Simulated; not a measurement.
# NiS2 (3R (MoS2) bulk type): maximally localised Wannier functions, part 4 of 4

Where do the localised orbitals of NiS2 (3R (MoS2) bulk type) sit, how far are they spread, and how do the settings change that? The runs, in order: PBE, anion s p, 6×6×6; PBE, anion s p, 4×4×4; PBE, anion s p, 8×8×8; PBE, anion p, 6×6×6; PBE, metal d and anion p, 6×6×6; PBE, metal d and anion p, disentangled, 6×6×6; PBE, metal d, 6×6×6; r2SCAN, anion s p, 6×6×6; r2SCAN, metal d, 6×6×6; r2SCAN, metal d and anion p, disentangled, 6×6×6 (level, trial orbitals, Wannier mesh).

Plane waves, PAW; no spin polarisation.

## Step 9: r2SCAN, anion s p, 6×6×6

Contents of input.yaml:

```yaml
crystal:
  lattice:
    - [1.7255317181, 0.996236202, 4.9172995063]
    - [-1.7255317181, 0.996236202, 4.9172995063]
    - [0.0, -1.9924724039, 4.9172995063]
  atoms:
    - { symbol: Ni, position: [-3.1406e-05, -3.1406e-05, -3.1406e-05] }
    - { symbol: S, position: [0.4072587151, 0.4072587151, 0.4072587151] }
    - { symbol: S, position: [0.2594393576, 0.2594393576, 0.2594393576] }
kpoints:
  mp_grid: { grid: [6, 6, 6] }
  band_path:
    path:
      - [[0.0, 0.0, 0.0], [-0.5, -0.5, -0.5], [-0.5, -0.1940306966068, -0.8059693033932]]
      - [[-0.1940306966068, 0.1940306966068, -0.5], [-1.740633807934e-17, 1.793315838137e-17, -0.5], [0.0, 0.0, 0.0], [2.52907151139e-17, 0.3470153483034, -0.3470153483034]]
      - [[-0.3470153483034, 3.586631676274e-17, -0.6529846516966], [-0.5, -3.481267615867e-17, -0.5], [0.0, 0.0, 0.0]]
    npoints: 10
hamiltonian:
  xc: r2scan
scf:
  occupations: { method: fermi_dirac, width: 0.02 }
  n_extra_bands: 6
output:
  forces: false
  stress: false
  eigenvalues: true
  wannier:
    kmesh: [6, 6, 6]
    projections: [{ species: S, l: s, shell: 3 }, { species: S, l: p, shell: 3 }]
    minimise: true
    write_hr: true
    conv_tol: 1.0e-08
    max_iter: 3000
  write_density: true
  write_potential: true
  elf: true
  volumetric_format: npy
```

Launch:

```sh
> dft run input.yaml --threads 4 --pin off --max-ram 3686MiB --backend cpu --events-out ev --progress --plain --runs-dir out
```

The log of the run, cut to the lines that bear on the results:

```text
Warning: RAYON_NUM_THREADS=4 ignored (pool sized by the plan → 4); use --threads N
[...]
scf.n_extra_bands = 6 over 15 filled bands (N_el = 30.0): the run solves 21 bands
[...]
Pseudopotentials: kind: paw
Pseudopotential: Ni, paw, valence charge 18, recommended cutoff 500 eV (meta_gga), Ni.paw
Pseudopotential: S, paw, valence charge 6, recommended cutoff 500 eV (meta_gga), S.paw
Functional definition: r2SCAN
[...]
Crystal: 3 atoms, lattice volume = 50.718 Å³
[...]
  k-point 0: bands = ["-98.1429", "-57.4586", "-56.8976", "-56.8976", "-8.5556", "-3.6776", "1.3634", "3.9193", "3.9193", "5.7665", "5.7665", "7.2127", "9.4809", "9.4809", "9.5713", "9.5713", "11.5743", "12.6260", "16.3958", "16.3958", "17.6270"]
[...]
Wannier search: line search 1 of at most 3000: gauge-dependent spread (as the search counts it) 3.5877079 Å², largest recent change 4.0e-1 Å² and fall left 7.1e-4 Å² against conv_tol 1.0e-8 Å², 0 stops escaped
WARN: <dir> 66 periodic images of 60 elements of H(R) lie 4.88e-4 to 1.95e-3 Å beyond their element's nearest image, near the 9.77e-4 Å window within which an element is shared among its images; whether they share it moves the interpolated H(k) by 2.1e-2 eV (Frobenius norm, root mean [...]
```

It took 8.9 s on 4 threads of Arm Neoverse V1, shared host; peak memory 0.5 GiB.

wannier.win names the bands that the functions span: 5-6, combinations of 7-17 (counted from 1; 15 are filled by count, though the bands overlap). Combinations are drawn from entangled bands, so such a model needn't follow any one band.

The head of wannier.spreads.toml:

```toml
omega_i_ang2 = 11.76691493493496
omega_d_ang2 = 0.0118752282096645
omega_od_ang2 = 1.5894579670874025
omega_total_ang2 = 13.368248130232027
least_projectability = 0.7465792348326252
b_vectors_match_mmn = true
n_iter = 36
converged = true
rejected_fitted_steps = 2
```

The functions (centres in Å, on-site energies from the highest level of the last filled band):

| n | x | y | z | spread (Å²) | on-site (eV) | nearest atoms | distance (Å) |
| --- | --- | --- | --- | --- | --- | --- | --- |
| 1 | 0.441 | 0.255 | 5.760 | 1.605 | -7.397 | S2 | 0.57 |
| 2 | 0.000 | -0.510 | 4.079 | 1.588 | -7.399 | S3 | 0.57 |
| 3 | 0.000 | -0.509 | 5.760 | 1.605 | -7.397 | S2 | 0.57 |
| 4 | -0.441 | 0.255 | 5.760 | 1.605 | -7.397 | S2 | 0.57 |
| 5 | 0.000 | 0.000 | 6.441 | 1.912 | -5.548 | S2 | 0.43 |
| 6 | 0.441 | 0.255 | 4.079 | 1.588 | -7.399 | S3 | 0.57 |
| 7 | -0.441 | 0.255 | 4.079 | 1.588 | -7.399 | S3 | 0.57 |
| 8 | 0.000 | 0.000 | 3.397 | 1.876 | -5.687 | S3 | 0.43 |

Along the path each interpolated band stays within 0.01, 0.01, 0.27, 0.98, 0.98, 0.79, 1.27, 0.49 eV of the nearest computed level, from the lowest band up.

Misses of an eV or more mean that the model does not follow those bands.

## Step 10: r2SCAN, metal d, 6×6×6

Changes to input.yaml since step 9:

```diff
@@ -28,3 +28,3 @@
     kmesh: [6, 6, 6]
-    projections: [{ species: S, l: s, shell: 3 }, { species: S, l: p, shell: 3 }]
+    projections: [{ species: Ni, l: d, shell: 3 }]
     minimise: true
```

Launch:

```sh
> dft run input.yaml --threads 4 --pin off --max-ram 3686MiB --backend cpu --events-out ev --progress --plain --runs-dir out
```

The log of the run, cut to the lines that bear on the results:

```text
Warning: RAYON_NUM_THREADS=4 ignored (pool sized by the plan → 4); use --threads N
[...]
scf.n_extra_bands = 6 over 15 filled bands (N_el = 30.0): the run solves 21 bands
[...]
[... 4 set-up lines as earlier in the session ...]
[...]
Crystal: 3 atoms, lattice volume = 50.718 Å³
[...]
  k-point 0: bands = ["-98.1429", "-57.4586", "-56.8976", "-56.8976", "-8.5556", "-3.6776", "1.3634", "3.9193", "3.9193", "5.7665", "5.7665", "7.2127", "9.4809", "9.4809", "9.5713", "9.5713", "11.5743", "12.6260", "16.3958", "16.3958", "17.6270"]
[...]
Wannier search: line search 1 of at most 3000: gauge-dependent spread (as the search counts it) 0.5989096 Å², largest recent change 1.4e-1 Å² and fall left 1.8e-4 Å² against conv_tol 1.0e-8 Å², 0 stops escaped
WARN: <dir> 12 periodic images of 12 elements of H(R) lie 4.88e-4 to 1.95e-3 Å beyond their element's nearest image, near the 9.77e-4 Å window within which an element is shared among its images; whether they share it moves the interpolated H(k) by 2.9e-3 eV (Frobenius norm, root mean [...]
```

It took 6.8 s on 4 threads of Arm Neoverse V1, shared host; peak memory 0.47 GiB.

wannier.win names the bands that the functions span: combinations of 7-15 (counted from 1; 15 are filled by count, though the bands overlap). Combinations are drawn from entangled bands, so such a model needn't follow any one band.

The head of wannier.spreads.toml:

```toml
omega_i_ang2 = 11.048379361820537
omega_d_ang2 = 0.10633652774587403
omega_od_ang2 = 0.4916933541511144
omega_total_ang2 = 11.646409243717525
least_projectability = 0.4999494349412198
b_vectors_match_mmn = true
n_iter = 37
converged = true
rejected_fitted_steps = 0
```

The functions (centres in Å, on-site energies from the highest level of the last filled band):

| n | x | y | z | spread (Å²) | on-site (eV) | nearest atoms | distance (Å) |
| --- | --- | --- | --- | --- | --- | --- | --- |
| 1 | -0.010 | 0.006 | 0.005 | 1.074 | -2.972 | Ni1 | 0.01 |
| 2 | -0.069 | -0.306 | -0.030 | 3.731 | -3.856 | Ni1 | 0.31 |
| 3 | 0.067 | 0.309 | -0.029 | 3.730 | -3.851 | Ni1 | 0.32 |
| 4 | -0.024 | -0.054 | 0.008 | 1.556 | -2.406 | Ni1 | 0.06 |
| 5 | 0.034 | 0.048 | 0.008 | 1.556 | -2.406 | Ni1 | 0.06 |

Along the path each interpolated band stays within 0.87, 0.87, 0.72, 0.78, 0.52 eV of the nearest computed level, from the lowest band up.

## Step 11: r2SCAN, metal d and anion p, disentangled, 6×6×6

Changes to input.yaml since step 10:

```diff
@@ -21,3 +21,3 @@
   occupations: { method: fermi_dirac, width: 0.02 }
-  n_extra_bands: 6
+  n_extra_bands: 11
 output:
@@ -28,3 +28,3 @@
     kmesh: [6, 6, 6]
-    projections: [{ species: Ni, l: d, shell: 3 }]
+    projections: [{ species: Ni, l: d, shell: 3 }, { species: S, l: p, shell: 3 }]
     minimise: true
@@ -33,5 +33,2 @@
     max_iter: 3000
-  write_density: true
-  write_potential: true
-  elf: true
-  volumetric_format: npy
+    disentanglement: { window: [-0.34, 18.66], frozen_window: [3.66, 10.66] }
```

Launch:

```sh
> dft run input.yaml --threads 4 --pin off --max-ram 3686MiB --backend cpu --events-out ev --progress --plain --runs-dir out
```

The log of the run, cut to the lines that bear on the results:

```text
Warning: RAYON_NUM_THREADS=4 ignored (pool sized by the plan → 4); use --threads N
[...]
scf.n_extra_bands = 11 over 15 filled bands (N_el = 30.0): the run solves 26 bands
[...]
[... 4 set-up lines as earlier in the session ...]
[...]
Crystal: 3 atoms, lattice volume = 50.718 Å³
[...]
E sigma→0 (E₀):  -7657.298995 eV
Entropy (-TS):   -0.002389 eV (-0.796 meV/atom)
Fermi energy:    9.437615 eV
[...]
--- Band table (eV; the first three rows and the last of 32) ---
[... band rows left out ...]
[...]
Wannier search: line search 1 of at most 3000: gauge-dependent spread (as the search counts it) 0.5127323 Å², largest recent change 1.5e-1 Å² and fall left 5.6e-5 Å² against conv_tol 1.0e-8 Å², 0 stops escaped
WARN: <dir> 162 periodic images of 162 elements of H(R) lie 4.88e-4 to 1.95e-3 Å beyond their element's nearest image, near the 9.77e-4 Å window within which an element is shared among its images; whether they share it moves the interpolated H(k) by 2.1e-3 eV (Frobenius norm, root mean [...]
```

It took 8.8 s on 4 threads of Arm Neoverse V1, shared host; peak memory 0.48 GiB.

The windows are typed on the program's own energy scale, on which the last band filled by count tops at 9.76 eV (the bands overlap, so it is not filled everywhere).

The head of wannier.spreads.toml:

```toml
omega_i_ang2 = 12.195730489583326
omega_d_ang2 = 0.009653909594432259
omega_od_ang2 = 0.5026461945175318
omega_total_ang2 = 12.70803059369529
least_projectability = 0.5791060753023033
b_vectors_match_mmn = true
n_iter = 40
converged = true
rejected_fitted_steps = 1
dis_converged = true
dis_n_iter = 131
dis_n_moved = 0
dis_level_miss = 0.002314304812093253
```

The functions (centres in Å, on-site energies from the highest level of the last filled band):

| n | x | y | z | spread (Å²) | on-site (eV) | nearest atoms | distance (Å) |
| --- | --- | --- | --- | --- | --- | --- | --- |
| 1 | 0.000 | 0.000 | -0.001 | 0.533 | -3.274 | Ni1 | 0.00 |
| 2 | -0.009 | -0.019 | 0.001 | 0.557 | -2.408 | Ni1 | 0.02 |
| 3 | 0.009 | 0.019 | 0.001 | 0.557 | -2.409 | Ni1 | 0.02 |
| 4 | -0.022 | -0.042 | -0.001 | 0.650 | -2.692 | Ni1 | 0.05 |
| 5 | 0.023 | 0.042 | -0.001 | 0.650 | -2.692 | Ni1 | 0.05 |
| 6 | -0.002 | 0.001 | 6.115 | 1.760 | -2.718 | S2 | 0.11 |
| 7 | 0.026 | 0.042 | 5.951 | 1.564 | -4.425 | S2 | 0.08 |
| 8 | -0.023 | -0.044 | 5.951 | 1.564 | -4.424 | S2 | 0.08 |
| 9 | 0.000 | 0.000 | 3.729 | 1.756 | -2.730 | S3 | 0.10 |
| 10 | 0.023 | 0.044 | 3.887 | 1.558 | -4.439 | S3 | 0.08 |
| 11 | -0.022 | -0.045 | 3.887 | 1.558 | -4.438 | S3 | 0.08 |

Along the path each interpolated band stays within 0.26, 0.14, 0.02, 0.00, 0.00, 0.00, 0.02, 0.01, 0.01, 0.01, 0.27 eV of the nearest computed level, from the lowest band up; bands outside the frozen window needn't match, and between the mesh's points a coarse mesh lets the others stray too.

## Step 12: Comparison

| run | functions | total spread (Å²) | invariant part (Å²) | mean spread (Å²) | largest miss of a band (eV) | time |
| --- | --- | --- | --- | --- | --- | --- |
| PBE, anion s p, 6×6×6 | 8 | 13.689 | 12.085 | 1.711 | 1.37 | 4.6 s |
| PBE, anion s p, 4×4×4 | 8 | 11.962 | 10.342 | 1.495 | 1.37 | 3.2 s |
| PBE, anion s p, 8×8×8 | 8 | 14.618 | 13.043 | 1.827 | 1.37 | 7.5 s |
| PBE, anion p, 6×6×6 | 6 | 14.152 | 13.916 | 2.359 | 1.37 | 4.3 s |
| PBE, metal d and anion p, 6×6×6 | 11 | 13.610 | 13.010 | 1.237 | 0.03 | 5.1 s |
| PBE, metal d and anion p, disentangled, 6×6×6 | 11 | 12.943 | 12.405 | 1.177 | 0.22 | 6.8 s |
| PBE, metal d, 6×6×6 | 5 | 11.958 | 11.366 | 2.392 | 0.82 | 3.3 s |
| r2SCAN, anion s p, 6×6×6 | 8 | 13.368 | 11.767 | 1.671 | 1.27 | 8.9 s |
| r2SCAN, metal d, 6×6×6 | 5 | 11.646 | 11.048 | 2.329 | 0.87 | 6.8 s |
| r2SCAN, metal d and anion p, disentangled, 6×6×6 | 11 | 12.708 | 12.196 | 1.155 | 0.27 | 8.8 s |

## Step 13: What came out

The summary covers parts 1 to 4.

| quantity | value |
| --- | --- |
| total spread, PBE, anion s p, 6×6×6 | 13.69 Å² over 8 functions |
| total spread, PBE, anion s p, 4×4×4 | 11.96 Å² over 8 functions |
| total spread, PBE, anion s p, 8×8×8 | 14.62 Å² over 8 functions |
| total spread, PBE, anion p, 6×6×6 | 14.15 Å² over 6 functions |
| total spread, PBE, metal d and anion p, 6×6×6 | 13.61 Å² over 11 functions |
| total spread, PBE, metal d and anion p, disentangled, 6×6×6 | 12.94 Å² over 11 functions |
| total spread, PBE, metal d, 6×6×6 | 11.96 Å² over 5 functions |
| total spread, r2SCAN, anion s p, 6×6×6 | 13.37 Å² over 8 functions |
| total spread, r2SCAN, metal d, 6×6×6 | 11.65 Å² over 5 functions |
| total spread, r2SCAN, metal d and anion p, disentangled, 6×6×6 | 12.71 Å² over 11 functions |
| centres of the first set | 0.44 to 0.56 Å from the nearest atom |

**Reading.** With PBE, anion s p, 6×6×6 the 8 functions move off the atoms, with a mean spread of 1.71 Å²; 88 % of the total is gauge invariant. The total spread goes from 11.96 Å² on 4×4×4 to 14.62 Å² on 8×8×8: finite differences in k understate it on coarse meshes, while the largest miss of a band stays at 1.37 eV. On one set and mesh the functional gives 13.69 (PBE), 13.37 (r2SCAN) Å². The disentangled models miss some band by up to 0.3 eV, which may lie outside their frozen windows.
